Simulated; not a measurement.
# Alloy of GaAs and GaN (8 of 32 As sites exchanged), 64 atoms, part 2 of 2

PAW.

### 3 Single point with r²SCAN

Contents of in.yaml:

```yaml
crystal:
  lattice:
    - [10.721915, 0.000000, 0.000000]
    - [0.000000, 10.721915, 0.000000]
    - [0.000000, 0.000000, 10.721915]
  atoms:
    - { symbol: Ga, position: [0.983449, 0.014218, 0.009960] }
    - { symbol: Ga, position: [0.002830, 0.999508, 0.500000] }
    - { symbol: Ga, position: [0.021898, 0.473778, 0.985266] }
    - { symbol: Ga, position: [0.999078, 0.497732, 0.496080] }
    - { symbol: Ga, position: [0.499746, 0.004726, 0.000876] }
    - { symbol: Ga, position: [0.504955, 0.003364, 0.496550] }
    - { symbol: Ga, position: [0.501298, 0.500944, 0.999064] }
    - { symbol: Ga, position: [0.497510, 0.502378, 0.507685] }
    - { symbol: Ga, position: [0.234094, 0.225366, 0.989226] }
    - { symbol: Ga, position: [0.251204, 0.246470, 0.498237] }
    - { symbol: Ga, position: [0.272110, 0.773009, 0.015050] }
    - { symbol: Ga, position: [0.250960, 0.751516, 0.505450] }
    - { symbol: Ga, position: [0.747553, 0.212817, 0.001798] }
    - { symbol: Ga, position: [0.753741, 0.247417, 0.504127] }
    - { symbol: Ga, position: [0.748942, 0.793834, 0.001022] }
    - { symbol: Ga, position: [0.747903, 0.755437, 0.495639] }
    - { symbol: Ga, position: [0.247842, 0.003556, 0.201898] }
    - { symbol: Ga, position: [0.269830, 0.017182, 0.777283] }
    - { symbol: Ga, position: [0.249874, 0.500226, 0.249209] }
    - { symbol: Ga, position: [0.224409, 0.466415, 0.778104] }
    - { symbol: Ga, position: [0.746245, 0.003670, 0.210079] }
    - { symbol: Ga, position: [0.752910, 0.006203, 0.793536] }
    - { symbol: Ga, position: [0.750627, 0.503013, 0.243342] }
    - { symbol: Ga, position: [0.749686, 0.499278, 0.758676] }
    - { symbol: Ga, position: [0.027262, 0.222686, 0.222797] }
    - { symbol: Ga, position: [0.992500, 0.237358, 0.794480] }
    - { symbol: Ga, position: [0.971195, 0.779639, 0.212853] }
    - { symbol: Ga, position: [0.001780, 0.749316, 0.755325] }
    - { symbol: Ga, position: [0.522890, 0.221961, 0.218495] }
    - { symbol: Ga, position: [0.475195, 0.224556, 0.782496] }
    - { symbol: Ga, position: [0.474059, 0.784406, 0.223930] }
    - { symbol: Ga, position: [0.527852, 0.780976, 0.781087] }
    - { symbol: N, position: [0.123842, 0.115054, 0.102978] }
    - { symbol: N, position: [0.625893, 0.108140, 0.105265] }
    - { symbol: N, position: [0.378035, 0.897531, 0.108358] }
    - { symbol: N, position: [0.865345, 0.899403, 0.107933] }
    - { symbol: N, position: [0.372904, 0.116812, 0.895581] }
    - { symbol: N, position: [0.871647, 0.116949, 0.898645] }
    - { symbol: N, position: [0.121229, 0.347021, 0.886196] }
    - { symbol: N, position: [0.628389, 0.898702, 0.896247] }
    - { symbol: As, position: [0.125582, 0.126848, 0.642901] }
    - { symbol: As, position: [0.123923, 0.632786, 0.116669] }
    - { symbol: As, position: [0.127363, 0.613827, 0.634082] }
    - { symbol: As, position: [0.624360, 0.122487, 0.645244] }
    - { symbol: As, position: [0.621648, 0.646981, 0.119585] }
    - { symbol: As, position: [0.625799, 0.635182, 0.635810] }
    - { symbol: As, position: [0.370912, 0.360032, 0.114989] }
    - { symbol: As, position: [0.370852, 0.365539, 0.641286] }
    - { symbol: As, position: [0.383796, 0.883346, 0.638132] }
    - { symbol: As, position: [0.879589, 0.358080, 0.116558] }
    - { symbol: As, position: [0.883422, 0.368529, 0.640561] }
    - { symbol: As, position: [0.869203, 0.882624, 0.637449] }
    - { symbol: As, position: [0.374418, 0.118468, 0.355087] }
    - { symbol: As, position: [0.379466, 0.634848, 0.367977] }
    - { symbol: As, position: [0.374413, 0.631655, 0.873899] }
    - { symbol: As, position: [0.876420, 0.119985, 0.358769] }
    - { symbol: As, position: [0.879516, 0.635910, 0.364161] }
    - { symbol: As, position: [0.875335, 0.629253, 0.892284] }
    - { symbol: As, position: [0.122183, 0.365415, 0.366583] }
    - { symbol: As, position: [0.125392, 0.877407, 0.353157] }
    - { symbol: As, position: [0.124670, 0.887041, 0.888881] }
    - { symbol: As, position: [0.621437, 0.368274, 0.368427] }
    - { symbol: As, position: [0.624577, 0.357741, 0.882097] }
    - { symbol: As, position: [0.625410, 0.882367, 0.355526] }
  symmetry: { detect: false }
kpoints:
  mp_grid: { grid: [1, 1, 1], shift: [0.25, 0.25, 0.25] }
hamiltonian:
  xc: r2scan
scf:
  occupations: { method: fermi_dirac, width: 0.01 }
output:
  forces: true
  eigenvalues: true
  populations: true
  eigenstates: { kpoints: [[0.25, 0.25, 0.25]], e_range: [-6.0, 6.0], localisation: true }
```

The run is started by

```sh
$ dft run in.yaml --threads 4 --pin off --max-ram 38950MiB --runs-dir r --events-out ev --progress --plain --backend cuda --devices 0, --max-vram 37GiB
```

Output:

```text
Pseudopotentials: kind: paw
Functional definition: r2SCAN
  parameter k0 = 0.174
  parameter k1 = 0.065
  parameter a1 = 4.9479
  exchange = r2scan_x(k0 = k0, k1 = k1, a1 = a1)
  correlation = r2scan_c
Crystal: 64 atoms, lattice volume = 1232.586 Å³
Basis set: ecut = 500 eV, 31439 PW (Γ), exchange–correlation on 320×320×320 points (64 copies of the dense FFT grid, shifted against one another)
Bands: 490, of which v1, the nominal top of the filled ones, is band 408 counted from 1 (407 counted from 0)
Symmetry: 1 space group operations
k-points: 1
Non-local potential: Ga, projectors of the file, l = 0: 2, l = 1: 2, l = 2: 3, l = 3: 1
Non-local potential: N, projectors of the file, l = 0: 2, l = 1: 2, l = 2: 1
Non-local potential: As, projectors of the file, l = 0: 2, l = 1: 2, l = 2: 3, l = 3: 1
PAW form: soft (Blöchl's): semilocal exchange-correlation on the pseudo side does not see the compensation charge
PAW frozen core: Ga, regenerated for the run's functional (the file was generated under x = pbe(κ = 0.804, μ = 0.2195149727645171), c = pbe(β = 0.06672455060314922))
PAW frozen core: N, regenerated for the run's functional (the file was generated under x = pbe(κ = 0.804, μ = 0.2195149727645171), c = pbe(β = 0.06672455060314922))
PAW frozen core: As, regenerated for the run's functional (the file was generated under x = pbe(κ = 0.804, μ = 0.2195149727645171), c = pbe(β = 0.06672455060314922))
PAW one-centre angular grid: Ga, 590 points (default); XC on 160 Gauss nodes
PAW one-centre angular grid: N, 302 points (default); XC on 160 Gauss nodes
PAW one-centre angular grid: As, 590 points (default); XC on 160 Gauss nodes
Initial density: superposition of atomic densities (neutral atoms: chi_scale 0, normalization atom), corrected by the library's trained network
Initial wavefunctions: pseudopotential atomic-orbital guess
Functional: x = r2scan, c = r2scan; τ floored in thin density (d = 2e-4 eV/Å³)
SCF iter   1: F=—  HF=-241136.601436 eV  |F-HF|=—  |Δ(HF+E_count)|=         —  Δρ=9.53e-3  dr2=6.01e-1  dr2_τ=4.90e-1  ethr=1.77e-3  ⟨swp⟩=6.0  Hψ=1949  notcnv=0
preconditioner: auto → Resta (q_TF=auto, 2.547 Å⁻¹)  ε∞=3.7  [insulator: Δε(μ)=1.013 eV  Ē_g=15.577 eV  σ=0.010 eV  W_gap=1.00  n_scr=340 (ndim 8)  ℏωp=25.4 eV  f_vac=0.037  D(μ)=0.00/eV (n_scr^D=0)  ε∞_Penn≈3.7]
SCF iter   2: F=—  HF=-241137.031439 eV  |F-HF|=—  |Δ(HF+E_count)|=   4.30e-1  Δρ=3.72e-3  dr2=1.39e-1  dr2_τ=7.27e-3  ethr=7.36e-5  ⟨swp⟩=3.0  Hψ=987  notcnv=0  defer=74
SCF iter   3: F=—  HF=-241137.027490 eV  |F-HF|=—  |Δ(HF+E_count)|=   3.95e-3  Δρ=2.43e-3  dr2=4.38e-2  dr2_τ=1.44e-3  ethr=1.70e-5  ⟨swp⟩=2.0  Hψ=712  notcnv=0  defer=74
SCF iter   4: F=—  HF=-241137.031525 eV  |F-HF|=—  |Δ(HF+E_count)|=   4.03e-3  Δρ=4.82e-4  dr2=3.71e-3  dr2_τ=5.86e-4  ethr=5.36e-6  ⟨swp⟩=2.0  Hψ=538  notcnv=0  defer=74
SCF iter   5: F=—  HF=-241137.027926 eV  |F-HF|=—  |Δ(HF+E_count)|=   3.60e-3  Δρ=2.22e-4  dr2=4.31e-4  dr2_τ=1.86e-5  ethr=4.55e-7  ⟨swp⟩=2.0  Hψ=813  notcnv=0  defer=74
SCF iter   6: F=—  HF=-241137.028276 eV  |F-HF|=—  |Δ(HF+E_count)|=   3.50e-4  Δρ=8.42e-5  dr2=1.40e-4  dr2_τ=5.47e-6  ethr=5.28e-8  ⟨swp⟩=2.0  Hψ=704  notcnv=0  defer=74
SCF iter   7: F=—  HF=-241137.028265 eV  |F-HF|=—  |Δ(HF+E_count)|=   1.10e-5  Δρ=2.89e-5  dr2=1.53e-5  dr2_τ=3.35e-7  ethr=1.72e-8  ⟨swp⟩=2.0  Hψ=824  notcnv=0  defer=74
SCF iter   8: F=—  HF=-241137.030575 eV  |F-HF|=—  |Δ(HF+E_count)|=   2.31e-3  Δρ=8.90e-6  dr2=9.94e-7  dr2_τ=6.32e-8  ethr=1.87e-9  ⟨swp⟩=2.0  Hψ=778  notcnv=0  defer=74
SCF iter   9: F=—  HF=-241137.030576 eV  |F-HF|=—  |Δ(HF+E_count)|=   5.70e-7  Δρ=6.12e-6  dr2=5.84e-7  dr2_τ=6.60e-8  ethr=1.22e-10  ⟨swp⟩=2.0  Hψ=704  notcnv=0  defer=74
SCF iter  10: F=-241137.030576 eV  HF=-241137.030576 eV  |F-HF|=2.12e-9  |Δ(HF+E_count)|=   7.55e-8  Δρ=1.35e-6  dr2=2.64e-8  dr2_τ=1.41e-9  ethr=1.23e-11  ⟨swp⟩=8.0  Hψ=2504  notcnv=0
SCF 1 converged in 10 iterations: F = -241137.030576 eV  dr2 = 2.64e-8
NSCF: frozen V_eff on 1 k-points
SCF converged after 10 iterations
Free energy (F): -241137.030576 eV
Harris-Foulkes:  -241137.030576 eV  (|F-HF|=2.12e-9)
Internal energy: -241137.030576 eV  (E = F + TS)
E sigma→0 (E₀):  -241137.030576 eV
Fermi energy:    9.282305 eV
--- Per-component energies (eV) ---
  E_band       = -7825.931912
  E_kinetic    = 7205.528625
  E_local      = -107583.544889  (includes V_loc(G=0)·N_el)
  E_nonlocal   = -2025.076178
  E_hartree    = 53736.849018
  E_xc         = -4250.851661
  E_vxc        = -4599.930576  (∫ρ·V_xc dr)
  E_paw        = -109536.557663  (= ΣΔE_a)
  E_vpaw       = -8539.263560  (= ΣTr[D̂ρ^β])
  E_aug_tail   = -0.001319  (compensation charges beyond the density's cutoff)
  E_vtau       = 242.667914  (kinetic-family band-sum trace: ∫τ·v_τ [+ j·A + Jᵃ·Aᵃ] dr)
  E_ewald      = -78627.263971
  E_core_change = -56.112538  (= ΣΔE_core)
  E_smearing   = -0.000000  (= −TS)
  E_closure    = 0.000000  (closes the sum)
  Σ components = -241137.030576   (vs F -241137.030576, Δ=0.00e0)
--- Forces (eV/Å), atoms counted from 1 ---
  atom   1  Ga     0.03037924    -0.03800963    -0.04210749
  atom   2  Ga    -0.00012950     0.01132521     0.00619858
  atom   3  Ga    -0.04071602     0.04915028     0.06799377
  atom   4  Ga     0.02015796    -0.00072768     0.01076070
  atom   5  Ga     0.00580069     0.00841162     0.02215167
  atom   6  Ga     0.00398690    -0.01134317     0.01238342
  atom   7  Ga     0.00397075     0.01496788    -0.01105025
  atom   8  Ga     0.00457864     0.00978599    -0.00505781
  atom   9  Ga     0.04036963     0.03978492     0.05899350
  atom  10  Ga    -0.00148230     0.01153670     0.01267312
  atom  11  Ga    -0.05556012    -0.03737490    -0.06697908
  atom  12  Ga     0.02604860    -0.01748305    -0.00478837
  atom  13  Ga     0.01083707     0.08773435     0.00571348
  atom  14  Ga    -0.00610207     0.01510380     0.01200881
  atom  15  Ga    -0.00950629    -0.06095928     0.02224937
  atom  16  Ga     0.00729382    -0.00320242     0.01860706
  atom  17  Ga     0.01685706     0.01257287     0.09361017
  atom  18  Ga    -0.04770096    -0.04692673    -0.02698700
  atom  19  Ga    -0.00642323     0.00440494     0.00276441
  atom  20  Ga     0.06095262     0.04317034    -0.06789901
  atom  21  Ga     0.00823171    -0.00123737     0.08464917
  atom  22  Ga    -0.00392789     0.00241109    -0.08276158
  atom  23  Ga    -0.00480008     0.00888918     0.03435912
  atom  24  Ga     0.01352550     0.01202180    -0.00066036
  atom  25  Ga    -0.07563373     0.05096068     0.04158710
  atom  26  Ga     0.01393464     0.00150699    -0.08218437
  atom  27  Ga     0.06903197    -0.03725296     0.07796020
  atom  28  Ga     0.00082371     0.00936121     0.02019763
  atom  29  Ga    -0.05559963     0.04737456     0.05392258
  atom  30  Ga     0.06821047     0.05528872    -0.03609993
  atom  31  Ga     0.08644245    -0.04033785     0.04792778
  atom  32  Ga    -0.05730930    -0.05074849    -0.06905897
  atom  33  N      0.00260402     0.03853616     0.01622830
  atom  34  N      0.01029535     0.00101522     0.00509029
  atom  35  N     -0.00679657    -0.04556591    -0.00042342
  atom  36  N     -0.01799698    -0.00818179    -0.00606579
  atom  37  N     -0.00749082     0.00364575    -0.05708366
  atom  38  N     -0.01107951    -0.01606015     0.00859961
  atom  39  N     -0.01413016     0.04249635     0.00024049
  atom  40  N      0.01799652    -0.03163102    -0.01497064
  atom  41  As     0.00365349    -0.01930942    -0.02137071
  atom  42  As     0.04767923    -0.06000714     0.00488858
  atom  43  As    -0.04913276     0.03526782    -0.02580138
  atom  44  As     0.00029943    -0.02514697    -0.03401409
  atom  45  As    -0.01955389    -0.03723105    -0.03255705
  atom  46  As     0.02779821    -0.03081861    -0.02276038
  atom  47  As     0.00468281     0.00917427    -0.02255178
  atom  48  As    -0.04269741    -0.01204358    -0.01594725
  atom  49  As    -0.01381434     0.01376270     0.00017779
  atom  50  As     0.03507967    -0.03720043    -0.02626058
  atom  51  As    -0.07290946     0.01327410    -0.02781956
  atom  52  As     0.03110533    -0.02823647    -0.00560364
  atom  53  As     0.02969171     0.00232877    -0.00194468
  atom  54  As    -0.06528004    -0.02987129     0.02756641
  atom  55  As     0.03710139     0.00947511     0.09871690
  atom  56  As     0.01762946    -0.01505536    -0.00436876
  atom  57  As    -0.08020906    -0.03818370     0.01115113
  atom  58  As    -0.00328979    -0.00413527    -0.13048498
  atom  59  As     0.05400451     0.00999729     0.00370585
  atom  60  As    -0.04293458     0.04570415     0.01859436
  atom  61  As     0.01642647     0.01639549    -0.00006019
  atom  62  As     0.05623718     0.00661685    -0.00010391
  atom  63  As    -0.03422569     0.00020621     0.03508026
  atom  64  As    -0.03731664     0.04057703     0.00911402
  max |Σ_I F_I| component: 4.53e-5 eV/Å
--- Band table (eV) ---
  k-point 0: bands = [... 396 lower levels ..., "7.4879", "7.5630", "7.6124", "7.6652", "7.7693", "7.8971", "7.9224", "8.0979", "8.3405", "8.3911", "8.6207", "8.7967", "9.7679", "9.9418", "10.2801", "10.4920", "10.5811", "10.6768", "10.7919", "10.8273", "11.1203", "11.1663", "11.2553", "11.3445", ... 70 higher levels ...]
--- Löwdin populations: 64 sites ---
  site symbol       q [e]
     0     Ga     12.3855
     1     Ga     12.9052
     2     Ga     12.7145
     3     Ga     12.8984
     4     Ga     12.2173
     5     Ga     12.9219
     6     Ga     12.9305
     7     Ga     12.8880
     8     Ga     12.3848
     9     Ga     12.9210
    10     Ga     12.7468
    11     Ga     12.8921
    12     Ga     12.5622
    13     Ga     12.9042
    14     Ga     12.5448
    15     Ga     12.9119
    16     Ga     12.5395
    17     Ga     12.7435
    18     Ga     12.9328
    19     Ga     12.6809
    20     Ga     12.5551
    21     Ga     12.5498
    22     Ga     12.9120
    23     Ga     12.9238
    24     Ga     12.7351
    25     Ga     12.5312
    26     Ga     12.6925
    27     Ga     12.9276
    28     Ga     12.7080
    29     Ga     12.7305
    30     Ga     12.7178
    31     Ga     12.6977
    32      N      5.7049
    33      N      5.7087
    34      N      5.7045
    35      N      5.7101
    36      N      5.7061
    37      N      5.7070
    38      N      5.7050
    39      N      5.7015
    40     As     15.0795
    41     As     15.0656
    42     As     15.0401
    43     As     15.0772
    44     As     15.0739
    45     As     15.0407
    46     As     15.0834
    47     As     15.0470
    48     As     15.0567
    49     As     15.0831
    50     As     15.0608
    51     As     15.0603
    52     As     15.0813
    53     As     15.0481
    54     As     15.1001
    55     As     15.0872
    56     As     15.0449
    57     As     15.0957
    58     As     15.0450
    59     As     15.0803
    60     As     15.0917
    61     As     15.0455
    62     As     15.0748
    63     As     15.0684
  spilling = 0.001733 (of n_electrons = 816.000000)
```

It took 7.2 s on 1 × NVIDIA H100 80GB HBM3 with 4 threads of AMD EPYC 7R13, shared host; peak host memory 3.2 GiB.

Spacing of the frontier levels at the single k point (¼, ¼, ¼): 0.97 eV (8.797 to 9.768 eV).

The states next to the gap (eigenstates.tsv), from the top filled level:

```csv
level (eV),spin,filling,atoms sharing it,main element,its share,largest atom
-0.46,both,2.00,25.4,As,0.67,As58 (0.10)
-0.41,both,2.00,29.5,As,0.69,–
-0.18,both,2.00,35.5,As,0.68,–
0.00,both,2.00,31.7,As,0.69,–
0.97,both,0.00,40.2,Ga,0.52,–
1.15,both,0.00,36.4,Ga,0.52,–
1.48,both,0.00,42.3,Ga,0.52,–
```

The largest force by r²SCAN is 0.13 eV/Å, on As58: the geometry is not this level's minimum.

### 4 Results

The summary covers parts 1 to 2. Changes of volume or cell count from the first structure of part 1.

```
             level         time  top filled to lowest empty (eV)
PBEsol, relaxation   18 s (GPU)                             0.65
            r²SCAN  7.2 s (GPU)                             0.97
```

| quantity | value |
| --- | --- |
| relaxation | 8 recorded steps, 15.62 eV gained |
| largest shift | 0.60 Å (Ga27) |
| relaxed cell | a = 10.722 Å, b = 10.722 Å, c = 10.722 Å, α = 90.00°, β = 90.00°, γ = 90.00° |
| mean bonds | As–Ga 2.426, Ga–N 2.059 Å |

**What this shows.** Relaxation gains 15.62 eV, with shifts up to 0.60 Å (Ga27), while the volume changes by -0.5 %. The mean lengths of the listed bonds run from Ga–N 2.06 Å to As–Ga 2.43 Å. Spin–orbit coupling is left out, which matters for the band edges of the heavier elements here. With one k point the spacing samples only the states that fold onto it, so it can exceed the gap over the zone.
